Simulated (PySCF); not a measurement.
# C6H11B: runs on many settings, part 2 of 2

PySCF 2.14.0. Atoms count from 0. The steps go on from the part before.

## Step 5: Shielding tensors: LC-wPBE/6-31G in tetrahydrofuran

What the job is given:

```
{"job": {"kind": "nmr", "xc": "LC-wPBE", "basis": "6-31G", "solvent": "tetrahydrofuran", "pop": true, "scf": {"aux": "def2-qzvpp-jkfit"}}, "charge": 0, "multiplicity": 1}
B     -0.011803     1.598137     1.624661
C      0.182449     0.683783     0.397994
C      1.226656     0.856368    -0.433885
C      1.547271     0.046446    -1.640778
C     -0.807686    -0.393545     0.142120
C     -1.666466    -0.337071    -0.865173
C     -0.784250    -1.525273     1.125257
H     -0.921244     1.448729     2.345438
H      0.752419     2.460634     1.827337
H      1.932042     1.651095    -0.222658
H      0.853657    -0.781410    -1.763306
H      2.564843    -0.339078    -1.567406
H      1.504754     0.676273    -2.530239
H     -2.404781    -1.105136    -1.028491
H     -1.673044     0.488193    -1.557387
H      0.181177    -2.030670     1.087427
H     -1.568851    -2.246921     0.910913
H     -0.915905    -1.144236     2.136517
```

Level: GIAO LC-wPBE/6-31G NMR shielding, non-relativistic, IEF-PCM tetrahydrofuran.

Standard output:

```text
final grid: 137552 points
cycle   1  E = -259.7764416906  dE =  1.129e+00  |g| = 2.828e-01  |ddm| = 3.652e+00
cycle   2  E = -259.8021828388  dE = -2.574e-02  |g| = 1.415e-01  |ddm| = 5.005e-01
cycle   3  E = -259.8070374750  dE = -4.855e-03  |g| = 4.911e-02  |ddm| = 1.792e-01
cycle   4  E = -259.8078305160  dE = -7.930e-04  |g| = 1.113e-02  |ddm| = 7.296e-02
cycle   5  E = -259.8078715084  dE = -4.099e-05  |g| = 2.754e-03  |ddm| = 1.551e-02
cycle   6  E = -259.8078782299  dE = -6.722e-06  |g| = 1.440e-03  |ddm| = 7.472e-03
cycle   7  E = -259.8078792140  dE = -9.841e-07  |g| = 5.693e-04  |ddm| = 2.205e-03
cycle   8  E = -259.8078794933  dE = -2.794e-07  |g| = 1.214e-04  |ddm| = 1.639e-03
cycle   9  E = -259.8078794917  dE =  1.629e-09  |g| = 4.514e-05  |ddm| = 3.445e-04
cycle  10  E = -259.8078794929  dE = -1.197e-09  |g| = 1.027e-05  |ddm| = 1.173e-04
cycle  11  E = -259.8078794930  dE = -9.595e-11  |g| = 2.213e-06  |ddm| = 4.353e-05
converged SCF energy = -259.8078794930

GIAO shielding tensors (ppm)
atom      isotropic    diamagn.    paramagn.     s11        s22        s33       span
  0 B       43.895     197.577    -153.683     -4.321     -1.344    137.350    141.671
  1 C       52.471     253.722    -201.251    -42.048     24.700    174.760    216.808
  2 C       41.360     254.249    -212.890    -63.871     18.331    169.618    233.490
  3 C      187.082     250.498     -63.416    172.730    187.500    201.016     28.287
  4 C       55.950     254.328    -198.379    -59.744     53.697    173.895    233.639
  5 C       92.267     259.178    -166.911     -0.823    108.225    169.398    170.220
  6 C      180.387     248.808     -68.421    165.921    171.158    204.083     38.162
  7 H       25.086      31.598      -6.512     18.051     28.032     29.174     11.123
  8 H       25.259      31.457      -6.198     18.941     27.879     28.955     10.014
  9 H       25.278      31.323      -6.045     24.016     24.142     27.676      3.660
 10 H       30.484      31.489      -1.005     25.483     30.960     35.008      9.525
 11 H       31.030      29.987       1.044     27.479     28.202     37.409      9.930
 12 H       30.970      30.050       0.920     27.792     27.940     37.179      9.387
 13 H       27.443      32.007      -4.564     24.592     26.850     30.887      6.295
 14 H       27.895      33.263      -5.367     24.481     27.188     32.018      7.537
 15 H       31.059      30.506       0.553     26.904     30.237     36.036      9.132
 16 H       30.972      30.820       0.151     27.158     29.375     36.382      9.225
 17 H       30.759      30.520       0.239     26.496     29.283     36.497     10.001
```

Run time: 20 s. Hardware: 1 thread of Intel Xeon at 2.70GHz, shared host; peak memory 0.75 GiB.

This run: σ C2 41.4, C1 52.5, C4 55.9, C5 92.3, H7 25.17, H9 25.28 ppm (means over like atoms).

## Step 6: Indirect couplings: PBE0/pcseg-1

The job, as its differences from that of step 5:

```diff
@@ -1,2 +1,2 @@
-{"job": {"kind": "nmr", "xc": "LC-wPBE", "basis": "6-31G", "solvent": "tetrahydrofuran", "pop": true, "scf": {"aux": "def2-qzvpp-jkfit"}}, "charge": 0, "multiplicity": 1}
+{"job": {"kind": "j", "xc": "PBE0", "basis": "pcseg-1"}, "charge": 0, "multiplicity": 1}
 B     -0.011803     1.598137     1.624661
```

Level: PBE0/pcseg-1 indirect spin-spin coupling, non-relativistic, gas phase.

Standard output:

```text
coarse grid: 14424 points
cycle   1  E = -259.5815381177  dE =  6.464e-01  |g| = 3.860e-01  |ddm| = 4.084e+00
cycle   2  E = -259.5773721256  dE =  4.166e-03  |g| = 4.174e-01  |ddm| = 9.268e-01
cycle   3  E = -259.6241753676  dE = -4.680e-02  |g| = 9.127e-02  |ddm| = 5.391e-01
cycle   4  E = -259.6260391096  dE = -1.864e-03  |g| = 3.510e-02  |ddm| = 1.180e-01
cycle   5  E = -259.6263457413  dE = -3.066e-04  |g| = 8.828e-03  |ddm| = 4.371e-02
cycle   6  E = -259.6263671622  dE = -2.142e-05  |g| = 2.914e-03  |ddm| = 1.325e-02
cycle   7  E = -259.6263692808  dE = -2.119e-06  |g| = 7.567e-04  |ddm| = 3.693e-03
final grid: 137552 points
cycle   8  E = -259.6679618102  dE = -4.405e-05  |g| = 7.941e-03  |ddm| = 4.362e-02
cycle   9  E = -259.6679577834  dE =  4.027e-06  |g| = 8.885e-03  |ddm| = 1.893e-02
cycle  10  E = -259.6679795904  dE = -2.181e-05  |g| = 1.372e-03  |ddm| = 1.078e-02
cycle  11  E = -259.6679800652  dE = -4.748e-07  |g| = 2.674e-04  |ddm| = 1.573e-03
cycle  12  E = -259.6679800816  dE = -1.648e-08  |g| = 9.359e-05  |ddm| = 3.889e-04
cycle  13  E = -259.6679800839  dE = -2.263e-09  |g| = 4.448e-05  |ddm| = 1.525e-04
cycle  14  E = -259.6679800844  dE = -5.109e-10  |g| = 7.109e-06  |ddm| = 4.906e-05
converged SCF energy = -259.6679800844

Indirect spin-spin couplings (Hz)
  i      j    bonds     total        FC       PSO       DSO        SD
  0 B    1 C    1     70.335    72.242    -2.175     0.232     0.036
  0 B    2 C    2      6.017     4.579     0.460    -0.037     1.014
  0 B    3 C    3      3.988     3.741     0.241    -0.090     0.097
  0 B    4 C    2      1.274     1.386    -0.030     0.017    -0.099
  0 B    5 C    3      2.646     2.620     0.041    -0.062     0.047
  0 B    6 C    3      0.717     0.755    -0.017    -0.005    -0.016
  0 B    7 H    1    124.689   125.288    -1.804     0.510     0.696
  0 B    8 H    1    125.374   126.062    -1.852     0.500     0.664
  0 B    9 H    3      5.670     5.686    -0.064     0.041     0.007
  0 B   10 H    4     -0.323    -0.265     0.267    -0.342     0.017
  0 B   11 H    4      0.722     0.890     0.178    -0.323    -0.023
  0 B   12 H    4      1.053     1.227     0.167    -0.323    -0.018
  0 B   13 H    4     -0.898    -0.745     0.209    -0.375     0.013
  0 B   14 H    4     -1.088    -1.021     0.076    -0.136    -0.007
  0 B   15 H    4     -0.753    -0.678     0.088    -0.160    -0.004
  0 B   16 H    4     -0.407    -0.241     0.204    -0.356    -0.015
  0 B   17 H    4     -0.574    -0.550    -0.262     0.275    -0.037
  1 C    2 C    1     78.238    87.357    -9.342     0.224         -
  1 C    3 C    2     -1.637    -1.116    -0.494    -0.027         -
  1 C    4 C    1     57.719    59.371    -1.944     0.291         -
  1 C    5 C    2     -2.206    -2.032    -0.163    -0.010         -
  1 C    6 C    2      1.029     1.167    -0.164     0.026         -
  1 C    7 H    2      2.151     2.717    -0.540    -0.026         -
  1 C    8 H    2      2.511     3.130    -0.571    -0.048         -
  1 C    9 H    2     -0.137     1.639    -1.464    -0.312         -
  1 C   10 H    3      3.485     3.849    -0.437     0.073         -
  1 C   11 H    3      6.930     7.154     0.108    -0.333         -
  1 C   12 H    3      7.387     7.599     0.093    -0.304         -
  1 C   13 H    3      7.210     7.450     0.196    -0.436         -
  1 C   14 H    3      4.560     4.526    -0.088     0.122         -
  1 C   15 H    3      1.800     1.725    -0.022     0.097         -
  1 C   16 H    3      5.302     5.474     0.208    -0.381         -
  1 C   17 H    3      2.126     2.132    -0.133     0.128         -
  2 C    3 C    1     52.794    54.536    -1.930     0.188         -
  2 C    4 C    2     -3.552    -3.314    -0.253     0.015         -
  2 C    5 C    3      6.063     6.022     0.062    -0.020         -
  2 C    6 C    3      3.649     3.596     0.091    -0.038         -
  2 C    7 H    3      5.134     5.250     0.228    -0.344         -
  2 C    8 H    3      3.800     3.739     0.023     0.038         -
  2 C    9 H    1    157.505   157.336    -0.672     0.841         -
  2 C   10 H    2     -3.978    -3.491    -0.345    -0.142         -
  2 C   11 H    2     -8.257    -8.054    -0.054    -0.149         -
  2 C   12 H    2     -9.394    -9.279     0.026    -0.141         -
  2 C   13 H    4     -1.644    -1.495     0.181    -0.330         -
  2 C   14 H    4     -1.706    -1.759    -0.037     0.091         -
  2 C   15 H    4     -1.467    -1.465    -0.037     0.035         -
  2 C   16 H    4      1.089     1.202     0.200    -0.312         -
  2 C   17 H    4     -0.955    -0.935     0.200    -0.220         -
  3 C    4 C    3      3.500     3.617    -0.155     0.038         -
  3 C    5 C    4     -0.346    -0.363     0.004     0.013         -
  3 C    6 C    4     -0.699    -0.697     0.016    -0.018         -
  3 C    7 H    4      1.789     1.849     0.201    -0.261         -
  3 C    8 H    4      0.236     0.263     0.177    -0.205         -
  3 C    9 H    2      3.246     3.564    -0.029    -0.289         -
  3 C   10 H    1    138.915   137.509     0.692     0.714         -
  3 C   11 H    1    134.783   133.152     0.985     0.645         -
  3 C   12 H    1    135.812   134.172     0.985     0.654         -
  3 C   14 H    5      0.188     0.124    -0.055     0.118         -
  3 C   15 H    5      0.214     0.182    -0.054     0.087         -
  3 C   16 H    5     -0.212    -0.155     0.110    -0.167         -
  4 C    5 C    1     91.011   100.198    -9.390     0.203         -
  4 C    6 C    1     52.737    53.809    -1.303     0.231         -
  4 C    7 H    3      2.247     2.123    -0.037     0.161         -
  4 C    8 H    3      3.731     3.872     0.115    -0.256         -
  4 C    9 H    3      8.348     8.588     0.172    -0.412         -
  4 C   10 H    4      0.193    -0.162    -0.147     0.503         -
  4 C   11 H    4     -1.287    -1.236     0.105    -0.157         -
  4 C   12 H    4     -1.589    -1.510     0.064    -0.143         -
  4 C   13 H    2     -3.884    -1.961    -1.522    -0.401         -
  4 C   14 H    2     -3.090    -1.184    -1.529    -0.376         -
  4 C   15 H    2     -8.234    -8.214     0.000    -0.020         -
  4 C   16 H    2     -3.049    -2.716    -0.243    -0.090         -
  4 C   17 H    2     -7.962    -7.972     0.036    -0.026         -
  5 C    6 C    2      0.056     0.351    -0.251    -0.044         -
  5 C    8 H    4      0.699     0.797     0.154    -0.252         -
  5 C    9 H    4     -1.628    -1.499     0.214    -0.344         -
  5 C   10 H    5      0.386     0.196    -0.175     0.365         -
  5 C   11 H    5      0.983     1.040     0.188    -0.244         -
  5 C   12 H    5      1.510     1.530     0.007    -0.027         -
  5 C   13 H    1    160.649   159.798     0.150     0.701         -
  5 C   14 H    1    159.867   159.018     0.124     0.725         -
  5 C   15 H    3      7.574     7.794     0.162    -0.381         -
  5 C   16 H    3      4.559     4.824    -0.294     0.029         -
  5 C   17 H    3      7.553     7.766     0.185    -0.397         -
  6 C    7 H    4      0.610     0.578    -0.044     0.076         -
  6 C    9 H    4     -0.935    -0.856     0.213    -0.291         -
  6 C   11 H    5      1.336     1.371     0.076    -0.111         -
  6 C   12 H    5      1.207     1.281     0.174    -0.247         -
  6 C   13 H    3      5.735     5.834    -0.081    -0.018         -
  6 C   14 H    3      8.951     9.193     0.257    -0.498         -
  6 C   15 H    1    136.258   134.693     0.864     0.701         -
  6 C   16 H    1    137.081   135.596     0.800     0.685         -
  6 C   17 H    1    136.772   135.245     0.825     0.702         -
  7 H    8 H    2      1.226     2.278     0.946    -1.998         -
  7 H    9 H    4      0.326     0.830     0.649    -1.153         -
  7 H   10 H    5     -0.397    -0.107     0.585    -0.876         -
  7 H   11 H    5     -1.096    -0.731     0.619    -0.984         -
  7 H   12 H    5     -1.323    -0.959     0.604    -0.969         -
  7 H   13 H    5     -0.160     0.089     0.453    -0.702         -
  7 H   14 H    5     -0.153     0.021     0.287    -0.461         -
  7 H   15 H    5     -0.157     0.027     0.463    -0.647         -
  7 H   16 H    5     -0.151     0.030     0.452    -0.633         -
  7 H   17 H    5      0.491    -0.070    -1.122     1.683         -
  8 H    9 H    4      0.792     0.324    -0.839     1.307         -
  8 H   10 H    5     -0.332     0.012     0.681    -1.025         -
  8 H   11 H    5     -1.044    -0.827     0.431    -0.648         -
  8 H   12 H    5     -1.223    -0.993     0.440    -0.670         -
  8 H   13 H    5     -0.370     0.065     0.712    -1.148         -
  8 H   14 H    5     -0.442    -0.198     0.351    -0.595         -
  8 H   15 H    5     -0.323    -0.058     0.435    -0.700         -
  8 H   16 H    5     -0.365     0.055     0.749    -1.169         -
  8 H   17 H    5     -0.412    -0.178     0.175    -0.409         -
  9 H   10 H    3      8.928    10.018     1.731    -2.821         -
  9 H   11 H    3      3.931     4.043     0.403    -0.516         -
  9 H   12 H    3      3.208     3.404     0.551    -0.747         -
  9 H   13 H    5     -0.333     0.227     0.963    -1.523         -
  9 H   14 H    5      0.181     0.485     0.485    -0.789         -
  9 H   16 H    5     -0.582    -0.107     0.925    -1.400         -
  9 H   17 H    5     -0.227     0.096     0.620    -0.942         -
 10 H   11 H    2    -11.741   -11.175     2.011    -2.577         -
 10 H   12 H    2    -13.244   -12.721     1.971    -2.495         -
 10 H   14 H    6      0.414     0.105    -0.661     0.970         -
 10 H   15 H    6      0.385     0.056    -0.797     1.127         -
 10 H   17 H    6     -0.221     0.030     0.550    -0.801         -
 11 H   12 H    2    -19.614   -19.151     2.121    -2.584         -
 11 H   13 H    6     -0.477    -0.128     0.698    -1.047         -
 11 H   14 H    6     -0.459    -0.140     0.690    -1.010         -
 11 H   16 H    6      0.277     0.526     0.512    -0.760         -
 12 H   13 H    6     -0.325    -0.054     0.501    -0.772         -
 12 H   15 H    6     -0.443    -0.179     0.537    -0.801         -
 12 H   16 H    6      0.306     0.611     0.640    -0.944         -
 12 H   17 H    6     -0.285     0.084     0.775    -1.144         -
 13 H   14 H    2     -1.483    -0.755     2.555    -3.283         -
 13 H   15 H    4     -3.075    -2.655     0.729    -1.149         -
 13 H   17 H    4     -2.848    -2.408     0.775    -1.215         -
 14 H   15 H    4     -3.201    -2.583     1.104    -1.722         -
 14 H   16 H    4     -0.529     0.142     1.002    -1.672         -
 14 H   17 H    4     -2.611    -1.996     1.101    -1.716         -
 15 H   16 H    2    -12.187   -11.648     2.023    -2.562         -
 15 H   17 H    2    -16.444   -16.041     1.987    -2.389         -
 16 H   17 H    2    -12.503   -11.945     2.027    -2.584         -
```

Run time: 42 s. Hardware: 1 thread of Intel Xeon at 2.70GHz, shared host; peak memory 0.81 GiB.

The basis is not made for couplings: without tight functions at the nuclei these values are rough.

Key values: J(C5,H13) 160.6 Hz, J(C5,H14) 159.9 Hz, J(C2,H9) 157.5 Hz (means over like pairs).

## Step 7: Run by run: spin-spin couplings

Couplings (Hz), each a mean over the pairs like the one named, with basis size and wall time:

| run | C5–H13 | C5–H14 | C2–H9 | C6–H15 | C3–H10 | B0–H7 | C4–C5 | functions | time |
| --- | --- | --- | --- | --- | --- | --- | --- | --- | --- |
| PBE0/cc-pVDZ | 155.9 | 154.9 | 151.1 | 133.6 | 133.1 | 109.7 | 82.3 | 153 | 41 s |
| PBE0/pcseg-1 | 160.6 | 159.9 | 157.5 | 136.7 | 136.5 | 125.0 | 91.0 | 153 | 42 s |

## Step 8: Side by side: NMR shifts

Isotropic shieldings (ppm) of some atoms, chosen among heavy atoms and hydrogens apart, means over like atoms, with basis size and wall time:

| run | C2 | C1 | C4 | C6 | C3 | H10 | H15 | functions | time |
| --- | --- | --- | --- | --- | --- | --- | --- | --- | --- |
| PBE0/6-311G** | 20.8 | 26.9 | 32.8 | 162.5 | 169.1 | 29.84 | 30.04 | 192 | 53 s |
| LC-wPBE/6-31G in tetrahydrofuran | 41.4 | 52.5 | 55.9 | 180.4 | 187.1 | 30.83 | 30.93 | 85 | 20 s |

## Step 9: Results

This closing draws on all 2 parts.

| quantity | value |
| --- | --- |
| largest coupling of the table (PBE0/cc-pVDZ) | ¹J(C,H) C5–H13, 155.9 Hz |
| ¹³C shifts against TMS (PBE0/6-311G**) | 169.6, 163.4, 157.6, 115.2, 27.9, 21.3 ppm |
| ¹H shifts against TMS (PBE0/6-311G**, means over atoms taken as alike) | 7.45, 7.02, 5.34, 4.71, 2.24, 2.04 ppm |
| ¹¹B shifts against BF3·OEt2 (PBE0/6-311G**) | 71.7 ppm |
| surface potential, least and greatest | -0.71 V and 0.86 V |
| range of J(C5,H13), mean over like pairs | 155.9 to 160.6 Hz |
| range of the shielding of C1 | 26.9 to 52.5 ppm |
| property runs in this session | 5, of which 1 failed and 0 gave unsound results |

Single values in the summary come from the first run of each kind that ended normally (PBE0/cc-pVDZ; PBE0/6-311G**), which need not be the best level. In the run at PBE0/cc-pVDZ, the largest coupling of the table is C5–H13, 155.9 Hz, of which the Fermi-contact term gives 155.0 Hz. Couplings across rotatable bonds belong to this one conformer; where others are populated, the observed values are averages. At PBE0/6-311G**, counted by nearest atom on the grid, the HOMO lies on C5 34 %; C4 25 %, the LUMO on B0 38 %; C2 24 %. The coupling C5–H13, as a mean over pairs of its kind, runs from 155.9 Hz (PBE0/cc-pVDZ) to 160.6 Hz (PBE0/pcseg-1). In ppm, C1 moves most: its shielding spreads over 25.5 ppm, from 26.9 (PBE0/6-311G**) to 52.5 (LC-wPBE/6-31G in tetrahydrofuran). Couplings from bases without tight functions are rough.
